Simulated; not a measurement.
# NbCr3: a trial structure relaxed, part 2 of 3

Aim: relax NbCr3 from this start, ReO3 type (Pm-3m, No. 221), and see where it ends.

DFT PBE, scalar-relativistic, plane waves, PAW. The steps go on from the part before.

**4. The relaxation**

Input file input.yaml:

```yaml
crystal:
  lattice:
    - [4.4798776621, 0.0, 0.0]
    - [0.0, 4.4798776621, 0.0]
    - [0.0, 0.0, 4.4798776621]
  atoms:
    - { symbol: Nb, position: [0.0, 0.0, 0.0] }
    - { symbol: Cr, position: [0.5, 0.0, 0.0] }
    - { symbol: Cr, position: [0.0, 0.5, 0.0] }
    - { symbol: Cr, position: [0.0, 0.0, 0.5] }
basis:
  ecutwfc: 420
kpoints:
  mp_grid: { grid: [10, 10, 10] }
hamiltonian:
  xc: pbe
scf:
  occupations: { method: gaussian, width: 0.1 }
output:
  forces: true
  stress: true
  eigenvalues: true
relax:
  adjacent_minimum: "off"
  f_tol: 0.01
  max_steps: 80
  cell: { stress_tol: 0.05 }
```

The run is started by

```sh
dft run input.yaml --threads 1 --pin off --max-ram 2560MiB --backend cpu --events-out ev --progress --plain --runs-dir out
```

Standard output:

```text
Warning: RAYON_NUM_THREADS=1 ignored (pool sized by the plan → 1); use --threads N
Engine: dft, aarch64-unknown-linux-gnu
Pseudopotentials: kind: paw
Pseudopotential: Nb, paw, valence charge 13, recommended cutoff 420 eV (normal), Nb.paw
Pseudopotential: Cr, paw, valence charge 14, recommended cutoff 420 eV (normal), Cr.paw
Functional definition: PBE
  parameter kappa = 0.804
  parameter beta = 0.06672455060314922
  exchange = pbe_x(kappa = kappa, mu = beta*pi^2/3)
  correlation = pbe_c(beta = beta)
Crystal: 4 atoms, lattice volume = 89.908 Å³
Basis set: ecut = 420 eV, 1791 PW (Γ), exchange–correlation on 60×60×60 points (8 copies of the dense FFT grid, shifted against one another)
Bands: 33, of which v1, the nominal top of the filled ones, is band 28 counted from 1 (27 counted from 0)
Symmetry: 48 space group operations
Space group: Pm-3m (ITA 221), of the structure as read, at distance tolerance 4.5e-5 Å
k-points: 56 of 1000
Non-local potential: Nb, projectors of the file, l = 0: 3, l = 1: 2, l = 2: 2, l = 3: 1
Non-local potential: Cr, projectors of the file, l = 0: 3, l = 1: 2, l = 2: 3, l = 3: 1
PAW form: soft (Blöchl's): semilocal exchange-correlation on the pseudo side does not see the compensation charge
PAW one-centre angular grid: Nb, 590 points (default); XC on 64 Gauss nodes
PAW one-centre angular grid: Cr, 590 points (default); XC on 64 Gauss nodes
Initial density: superposition of atomic densities (neutral atoms: chi_scale 0, normalization atom), corrected by the library's trained network
Initial wavefunctions: pseudopotential atomic-orbital guess
Functional: x = pbe(κ = 0.804, μ = 0.2195149727645171), c = pbe(β = 0.06672455060314922)
SCF iter   1: F=—  HF=-14674.449629 eV  |F-HF|=—  |Δ(HF+E_count)|=         —  Δρ=1.76e-2  dr2=3.07e-1  ethr=1.77e-3  ⟨swp⟩=4.5  Hψ=6379  notcnv=0
preconditioner: auto → LDOS  [metal: Δε(μ)=0.019 eV  Ē_g=2.235 eV  σ=0.100 eV  W_gap=0.11  n_scr=26 (ndim 8)  ℏωp=18.8 eV  f_vac=0.085  D(μ)=5.68/eV (n_scr^D=56)  β→1.0]
SCF iter   2: F=—  HF=-14674.554249 eV  |F-HF|=—  |Δ(HF+E_count)|=   1.05e-1  Δρ=2.87e-2  dr2=1.03e0  ethr=5.57e-4  ⟨swp⟩=2.2  Hψ=3263  notcnv=0  defer=5  recentre
SCF iter   3: F=—  HF=-14674.430544 eV  |F-HF|=—  |Δ(HF+E_count)|=   1.24e-1  Δρ=8.27e-3  dr2=6.25e-2  ethr=5.57e-4  ⟨swp⟩=2.1  Hψ=2843  notcnv=0  defer=5
SCF iter   4: F=—  HF=-14674.426893 eV  |F-HF|=—  |Δ(HF+E_count)|=   3.65e-3  Δρ=8.16e-4  dr2=3.56e-4  ethr=1.14e-4  ⟨swp⟩=1.6  Hψ=2347  notcnv=0  defer=5
SCF iter   5: F=—  HF=-14674.426870 eV  |F-HF|=—  |Δ(HF+E_count)|=   2.34e-5  Δρ=2.09e-4  dr2=2.69e-5  ethr=6.48e-7  ⟨swp⟩=2.6  Hψ=3222  notcnv=0  defer=5
SCF iter   6: F=—  HF=-14674.427082 eV  |F-HF|=—  |Δ(HF+E_count)|=   2.13e-4  Δρ=7.73e-5  dr2=4.11e-6  ethr=4.89e-8  ⟨swp⟩=2.0  Hψ=2440  notcnv=0  defer=5
SCF iter   7: F=—  HF=-14674.427081 eV  |F-HF|=—  |Δ(HF+E_count)|=   6.58e-7  Δρ=1.90e-5  dr2=1.73e-7  ethr=7.47e-9  ⟨swp⟩=2.1  Hψ=2471  notcnv=0  defer=5
SCF iter   8: F=-14674.427082 eV  HF=-14674.427082 eV  |F-HF|=3.69e-9  |Δ(HF+E_count)|=   1.79e-7  Δρ=6.03e-6  dr2=2.37e-8  ethr=1.82e-10  ⟨swp⟩=4.8  Hψ=6001  notcnv=0
SCF 1 converged in 8 iterations: F = -14674.427082 eV  dr2 = 2.37e-8
relax step   1: F+E_penalty+E_count = -14674.42708168 eV  Δ(F+E_penalty+E_count) = +0.000e0 eV  max|allowed force component| = 2.298e-29 eV/Å  Δτ_max = 0.0000 Å  P = +1.576 GPa  Ω = 89.908 Å³  (8 SCF iters, dr2 threshold 1.00e-7 eV, accepted)
Crystal: 4 atoms, lattice volume = 91.208 Å³
Initial density: handed on by an earlier stage of this run
Initial wavefunctions: those handed on with the density
iter 1 solved again at ethr=2.57e-5 eV; its pass at ethr=3.10e-3 eV (dr2=1.41e-2 eV) is discarded
SCF iter   1: F=—  HF=-14674.436278 eV  |F-HF|=—  |Δ(HF+E_count)|=         —  Δρ=3.10e-3  dr2=1.42e-2  ethr=2.57e-5  ⟨swp⟩=1.0  Hψ=9049  notcnv=0
preconditioner: auto → LDOS  [metal: Δε(μ)=0.013 eV  Ē_g=2.121 eV  σ=0.100 eV  W_gap=0.07  n_scr=26 (ndim 8)  ℏωp=18.6 eV  f_vac=0.085  D(μ)=6.07/eV (n_scr^D=80)  β→1.0]
SCF iter   2: F=—  HF=-14674.440677 eV  |F-HF|=—  |Δ(HF+E_count)|=   4.40e-3  Δρ=6.39e-3  dr2=5.17e-2  ethr=2.57e-5  ⟨swp⟩=2.1  Hψ=2710  notcnv=0  recentre
SCF iter   3: F=—  HF=-14674.434578 eV  |F-HF|=—  |Δ(HF+E_count)|=   6.10e-3  Δρ=7.01e-4  dr2=6.47e-4  ethr=2.57e-5  ⟨swp⟩=2.0  Hψ=2503  notcnv=0
SCF iter   4: F=—  HF=-14674.434525 eV  |F-HF|=—  |Δ(HF+E_count)|=   5.32e-5  Δρ=1.02e-4  dr2=4.82e-6  ethr=1.18e-6  ⟨swp⟩=2.0  Hψ=2403  notcnv=0
SCF iter   5: F=—  HF=-14674.434719 eV  |F-HF|=—  |Δ(HF+E_count)|=   1.94e-4  Δρ=3.32e-5  dr2=1.34e-6  ethr=7.27e-10  ⟨swp⟩=7.1  Hψ=8734  notcnv=0
SCF iter   6: F=-14674.434719 eV  HF=-14674.434719 eV  |F-HF|=3.41e-8  |Δ(HF+E_count)|=   5.00e-8  Δρ=7.50e-6  dr2=5.39e-8  ethr=7.27e-10  ⟨swp⟩=4.2  Hψ=5758  notcnv=0
SCF 2 converged in 6 iterations: F = -14674.434719 eV  dr2 = 5.39e-8
relax step   2: F+E_penalty+E_count = -14674.43471868 eV  Δ(F+E_penalty+E_count) = -7.637e-3 eV  max|allowed force component| = 2.332e-29 eV/Å  Δτ_max = 0.0000 Å  P = +0.385 GPa  Ω = 91.208 Å³  energy of the carried Pulay correction = -2.622e-4 eV  (6 SCF iters, dr2 threshold 4.00e-7 eV, accepted)
Crystal: 4 atoms, lattice volume = 91.636 Å³
iter 1 solved again at ethr=2.44e-6 eV; its pass at ethr=3.10e-3 eV (dr2=1.34e-3 eV) is discarded
SCF iter   1: F=—  HF=-14674.435155 eV  |F-HF|=—  |Δ(HF+E_count)|=         —  Δρ=1.02e-3  dr2=1.53e-3  ethr=2.44e-6  ⟨swp⟩=2.1  Hψ=8806  notcnv=0
preconditioner: auto → LDOS  [metal: Δε(μ)=0.018 eV  Ē_g=2.119 eV  σ=0.100 eV  W_gap=0.10  n_scr=26 (ndim 8)  ℏωp=18.6 eV  f_vac=0.085  D(μ)=6.02/eV (n_scr^D=80)  β→1.0]
SCF iter   2: F=—  HF=-14674.435683 eV  |F-HF|=—  |Δ(HF+E_count)|=   5.28e-4  Δρ=2.16e-3  dr2=5.97e-3  ethr=2.44e-6  ⟨swp⟩=2.1  Hψ=2726  notcnv=0  recentre
SCF iter   3: F=—  HF=-14674.434979 eV  |F-HF|=—  |Δ(HF+E_count)|=   7.04e-4  Δρ=2.31e-4  dr2=7.01e-5  ethr=2.44e-6  ⟨swp⟩=2.0  Hψ=2509  notcnv=0
SCF iter   4: F=—  HF=-14674.435157 eV  |F-HF|=—  |Δ(HF+E_count)|=   1.78e-4  Δρ=3.32e-5  dr2=5.34e-7  ethr=1.27e-7  ⟨swp⟩=2.0  Hψ=2404  notcnv=0
SCF iter   5: F=-14674.435157 eV  HF=-14674.435157 eV  |F-HF|=1.15e-7  |Δ(HF+E_count)|=   4.32e-7  Δρ=1.12e-5  dr2=1.55e-7  ethr=6.72e-10  ⟨swp⟩=5.2  Hψ=7173  notcnv=0
SCF 3 converged in 5 iterations: F = -14674.435157 eV  dr2 = 1.55e-7
relax step   3: F+E_penalty+E_count = -14674.43515720 eV  Δ(F+E_penalty+E_count) = -4.385e-4 eV  max|allowed force component| = 2.521e-29 eV/Å  Δτ_max = 0.0000 Å  P = +0.010 GPa  Ω = 91.636 Å³  energy of the carried Pulay correction = -3.477e-4 eV  (5 SCF iters, dr2 threshold 3.70e-7 eV, accepted)
Basis set: ecut = 420 eV, 1791 PW (Γ), exchange–correlation on 64×64×64 points (8 copies of the dense FFT grid, shifted against one another)
Initial wavefunctions: pseudopotential atomic-orbital guess (no wavefunctions were taken with the density)
iter 1 solved again at ethr=6.83e-8 eV; its pass at ethr=3.10e-3 eV (dr2=3.76e-5 eV) is discarded
SCF iter   1: F=—  HF=-14674.433486 eV  |F-HF|=—  |Δ(HF+E_count)|=         —  Δρ=3.21e-4  dr2=2.89e-6  ethr=6.83e-8  ⟨swp⟩=4.1  Hψ=12610  notcnv=0
preconditioner: auto → LDOS  [metal: Δε(μ)=0.019 eV  Ē_g=2.123 eV  σ=0.100 eV  W_gap=0.10  n_scr=26 (ndim 8)  ℏωp=18.6 eV  f_vac=0.085  D(μ)=5.99/eV (n_scr^D=80)  β→1.0]
SCF iter   2: F=—  HF=-14674.435535 eV  |F-HF|=—  |Δ(HF+E_count)|=   2.05e-3  Δρ=4.20e-5  dr2=2.36e-6  ethr=5.26e-9  ⟨swp⟩=3.0  Hψ=2813  notcnv=0
SCF iter   3: F=—  HF=-14674.435532 eV  |F-HF|=—  |Δ(HF+E_count)|=   2.31e-6  Δρ=1.67e-5  dr2=1.37e-7  ethr=4.28e-9  ⟨swp⟩=2.0  Hψ=2479  notcnv=0
SCF iter   4: F=—  HF=-14674.435535 eV  |F-HF|=—  |Δ(HF+E_count)|=   2.17e-6  Δρ=1.66e-5  dr2=2.52e-7  ethr=2.49e-10  ⟨swp⟩=2.0  Hψ=3391  notcnv=0
SCF iter   5: F=—  HF=-14674.435535 eV  |F-HF|=—  |Δ(HF+E_count)|=   1.27e-7  Δρ=6.75e-6  dr2=7.46e-8  ethr=2.49e-10  ⟨swp⟩=2.0  Hψ=2493  notcnv=0
SCF iter   6: F=—  HF=-14674.435535 eV  |F-HF|=—  |Δ(HF+E_count)|=   1.08e-8  Δρ=1.14e-6  dr2=1.14e-9  ethr=1.36e-10  ⟨swp⟩=2.0  Hψ=2328  notcnv=0
SCF iter   7: F=—  HF=-14674.435535 eV  |F-HF|=—  |Δ(HF+E_count)|=  7.51e-10  Δρ=3.00e-7  dr2=7.56e-11  ethr=2.07e-12  ⟨swp⟩=2.0  Hψ=2420  notcnv=0
SCF iter   8: F=-14674.435535 eV  HF=-14674.435535 eV  |F-HF|=7.28e-12  |Δ(HF+E_count)|=  2.55e-11  Δρ=4.05e-8  dr2=1.35e-12  ethr=1.00e-12  ⟨swp⟩=4.1  Hψ=5751  notcnv=0
SCF 4 converged in 8 iterations: F = -14674.435535 eV  dr2 = 1.35e-12
relax step   4: F+E_penalty+E_count = -14674.43553476 eV  Δ(F+E_penalty+E_count) = -3.776e-4 eV  max|allowed force component| = 8.020e-30 eV/Å  Δτ_max = 0.0000 Å  P = +0.017 GPa  Ω = 91.636 Å³  stress off target by 1.65e-2 GPa  SCF on the basis re-selected at this cell (its energy is not comparable with the rows above)  (8 SCF iters)
basis re-selected at this cell: Δ(F+E_penalty+E_count) = -3.776e-4 eV, ΔP = +0.007 GPa vs the last step (what re-selecting the basis moved, of the pressure what is left beyond the Pulay correction that the steps carried, after the strain that the cell walked since its last selection, with what the two solves' SCF thresholds leave and, on support functions, any second-order correction that the steps lacked; it is no measure of the basis error at this ecutwfc). The dense FFT grid was sized anew with the basis: this SCF ran on 32×32×32 points, the steps before it on 30×30×30, so part of this shift can come from that change (see relax.cell in the input reference). This SCF's stress stands 1.65e-2 GPa from its target on what of the cell is left free (relax.cell.stress_tol is 5.00e-2 GPa) and its largest allowed force component is 8.02e-30 eV/Å (relax.f_tol is 1.00e-2 eV/Å): within both
SCF converged after 8 iterations
Free energy (F): -14674.435535 eV
Harris-Foulkes:  -14674.435535 eV  (|F-HF|=7.28e-12)
Internal energy: -14674.405578 eV  (E = F + TS)
E sigma→0 (E₀):  -14674.420556 eV
Entropy (-TS):   -0.029957 eV (-7.489 meV/atom)
Fermi energy:    8.816624 eV
--- Per-component energies (eV) ---
  E_band       = -1038.644822
  E_kinetic    = 1428.856815
  E_local      = -7798.134122  (includes V_loc(G=0)·N_el)
  E_nonlocal   = 373.375667
  E_hartree    = 3269.128876
  E_xc         = -587.568910
  E_vxc        = -737.972768  (∫ρ·V_xc dr)
  E_paw        = -6668.710813  (= ΣΔE_a)
  E_vpaw       = -843.029160  (= ΣTr[D̂ρ^β])
  E_aug_tail   = 0.000996  (compensation charges beyond the density's cutoff)
  E_ewald      = -4691.354087
  E_smearing   = -0.029957  (= −TS)
  E_closure    = 0.000000  (closes the sum)
  Σ components = -14674.435535   (vs F -14674.435535, Δ=0.00e0)
--- Forces (eV/Å), atoms counted from 1 ---
  atom   1  Nb    -0.00000000     0.00000000    -0.00000000
  atom   2  Cr     0.00000000    -0.00000000    -0.00000000
  atom   3  Cr    -0.00000000    -0.00000000     0.00000000
  atom   4  Cr     0.00000000     0.00000000     0.00000000
  max |Σ_I F_I| component: 9.99e-30 eV/Å
--- Stress (GPa, compression-positive) ---
        0.016544      -0.000000      -0.000000
        0.000000       0.016544      -0.000000
       -0.000000      -0.000000       0.016544
  P = ⅓ Tr σ = 0.0165 GPa (0.165 kbar)
--- Band table (eV; the first three rows and the last of 56) ---
  k-point 0: bands = ["-62.6290", "-62.6123", "-62.6123", "-44.9589", "-34.1097", "-34.1097", "-34.1097", "-34.0154", "-34.0154", "-34.0154", "-33.9982", "-33.9982", "-33.9982", "-21.1224", "-21.1224", "-21.1224", "4.3415", "5.3757", "5.3757", "5.3757", "5.5034", "5.5034", "7.7187", "7.9511", "7.9511", "9.1840", "9.1840", "9.1840", "9.7689", "9.7689", "9.7689", "9.8179", "11.7699"]
  k-point 1: bands = ["-62.6286", "-62.6126", "-62.6123", "-44.9613", "-34.1086", "-34.1086", "-34.0992", "-34.0156", "-34.0156", "-34.0154", "-33.9990", "-33.9990", "-33.9971", "-21.1476", "-21.1231", "-21.1231", "4.4247", "5.3836", "5.4338", "5.4338", "5.5119", "5.6226", "7.7407", "7.9447", "7.9877", "9.1699", "9.1699", "9.1699", "9.6396", "9.6396", "9.7689", "9.7864", "11.1460"]
  k-point 2: bands = ["-62.6275", "-62.6135", "-62.6123", "-44.9678", "-34.1056", "-34.1056", "-34.0728", "-34.0164", "-34.0164", "-34.0155", "-34.0010", "-34.0010", "-33.9929", "-21.2134", "-21.1250", "-21.1250", "4.6460", "5.4047", "5.5340", "5.5985", "5.5985", "5.9637", "7.8168", "7.9182", "8.0936", "9.1063", "9.1063", "9.1327", "9.3530", "9.3530", "9.6935", "9.7691", "10.3106"]
  k-point 55: bands = ["-62.6170", "-62.6170", "-62.6170", "-45.0361", "-34.0474", "-34.0474", "-34.0474", "-33.9938", "-33.9938", "-33.9938", "-33.9838", "-33.9838", "-33.9056", "-21.4007", "-21.4007", "-21.4007", "7.3608", "7.3608", "7.3608", "7.6942", "7.6942", "7.6942", "7.7374", "8.3149", "8.3149", "8.3149", "9.2054", "9.2054", "9.2054", "9.4333", "9.4333", "9.7035", "9.7035"]
--- Relaxed structure (3 steps of the walk, 3 accepted, 1 SCFs on fresh bases) ---
  F+E_penalty+E_count = -14674.43553476 eV   max|allowed force component| = 8.020e-30 eV/Å   (the final SCF, on the basis selected at the relaxed cell)
  cell:  # Å, volume = 91.6359 Å³
    - [4.508393425303337, -1.7654357823549661e-34, 1.6049416203226964e-34]
    - [-4.333342374871281e-34, 4.508393425303337, 3.209883240645393e-35]
    - [3.2098832406453924e-35, 0.0, 4.508393425303337]
  atoms:
    - { symbol: Nb, position: [-4.0452453881343094e-39, 3.279928703561323e-39, 1.0933095693471691e-39] }
    - { symbol: Cr, position: [0.5, 5.903871680747421e-39, 2.1866191843084325e-40] }
    - { symbol: Cr, position: [-3.6079215504604346e-39, 0.5, 2.186619119146429e-40] }
    - { symbol: Cr, position: [5.138554997803485e-39, -2.842604885434488e-39, 0.5] }
```

Run time: 41 s. Hardware: 1 thread of Arm Neoverse V1, shared host; peak memory 0.44 GiB.

Relaxation path:

```csv
step,energy from step 1 (eV/cell),largest force component (eV/Å),pressure (GPa),volume (Å³)
1,0.0000,0.0000,1.58,89.91
2,-0.0076,0.0000,0.38,91.21
3,-0.0081,0.0000,0.01,91.64
4,-0.0085,0.0000,0.02,91.64
```

Step 1 is the start. Step 4 repeats the geometry before it on a plane-wave basis chosen anew for that cell, so its energy need not be comparable with the rows above.

|  | before | after | change |
| --- | --- | --- | --- |
| a (Å) | 4.480 | 4.508 | +0.6 % |
| b (Å) | 4.480 | 4.508 | +0.6 % |
| c (Å) | 4.480 | 4.508 | +0.6 % |
| volume (Å³/atom) | 22.48 | 22.91 | +1.9 % |
| shortest distance (Å) | 2.240 | 2.254 | +0.6 % |
| space group (0.01 Å) | Pm-3m | Pm-3m | same |

The run keeps the 48 symmetry operations of the start, so it could not have lowered the symmetry.

**5. Reference for the rattle test**

Input file input.yaml:

```yaml
crystal:
  lattice:
    - [-4.5083934253, 0.0, 0.0]
    - [0.0, 0.0, -4.5083934253]
    - [0.0, -9.0167868506, 0.0]
  atoms:
    - { symbol: Nb, position: [1.0, 1.0, 1.0] }
    - { symbol: Nb, position: [1.0, 1.0, 0.5] }
    - { symbol: Cr, position: [0.5, 1.0, 1.0] }
    - { symbol: Cr, position: [0.5, 1.0, 0.5] }
    - { symbol: Cr, position: [1.0, 1.0, 0.75] }
    - { symbol: Cr, position: [0.0, 1.0, 0.25] }
    - { symbol: Cr, position: [1.0, 0.5, 0.5] }
    - { symbol: Cr, position: [1.0, 0.5, 0.0] }
basis:
  ecutwfc: 420
kpoints:
  mp_grid: { grid: [6, 6, 4] }
hamiltonian:
  xc: pbe
scf:
  occupations: { method: gaussian, width: 0.1 }
output:
  forces: true
  stress: true
  eigenvalues: true
```

The run is started by

```sh
dft run input.yaml --threads 1 --pin off --max-ram 2560MiB --backend cpu --events-out ev --progress --plain --runs-dir out
```

Standard output, cut to the lines that bear on the results:

```text
[...]
SCF converged after 8 iterations
Free energy (F): -29348.902901 eV
[...]
E sigma→0 (E₀):  -29348.876095 eV
Entropy (-TS):   -0.053611 eV (-6.701 meV/atom)
Fermi energy:    8.836609 eV
[...]
--- Forces (eV/Å), atoms counted from 1 ---
  atom   1  Nb    -0.00000000     0.00000000     0.00000000
  atom   2  Nb    -0.00000000     0.00000000     0.00000000
  atom   3  Cr    -0.00000000     0.00000000    -0.00000000
[...]
  atom   5  Cr     0.00000000     0.00000000     0.00000000
  atom   6  Cr     0.00000000     0.00000000     0.00000000
  atom   7  Cr     0.00000000     0.00000000     0.00000000
  atom   8  Cr     0.00000000     0.00000000     0.00000000
[...]
--- Stress (GPa, compression-positive) ---
       -0.565094       0.000000       0.000000
        0.000000      -0.208119       0.000000
        0.000000       0.000000      -0.565094
  P = ⅓ Tr σ = -0.4461 GPa (-4.461 kbar)
--- Band table (eV; the first three rows and the last of 30) ---
[...]
```

Run time: 18 s. Hardware: 1 thread of Arm Neoverse V1, shared host; peak memory 0.57 GiB.

The cell is 2 times the relaxed one, so that distortions of longer period can show.

[end of part 2 of 3]
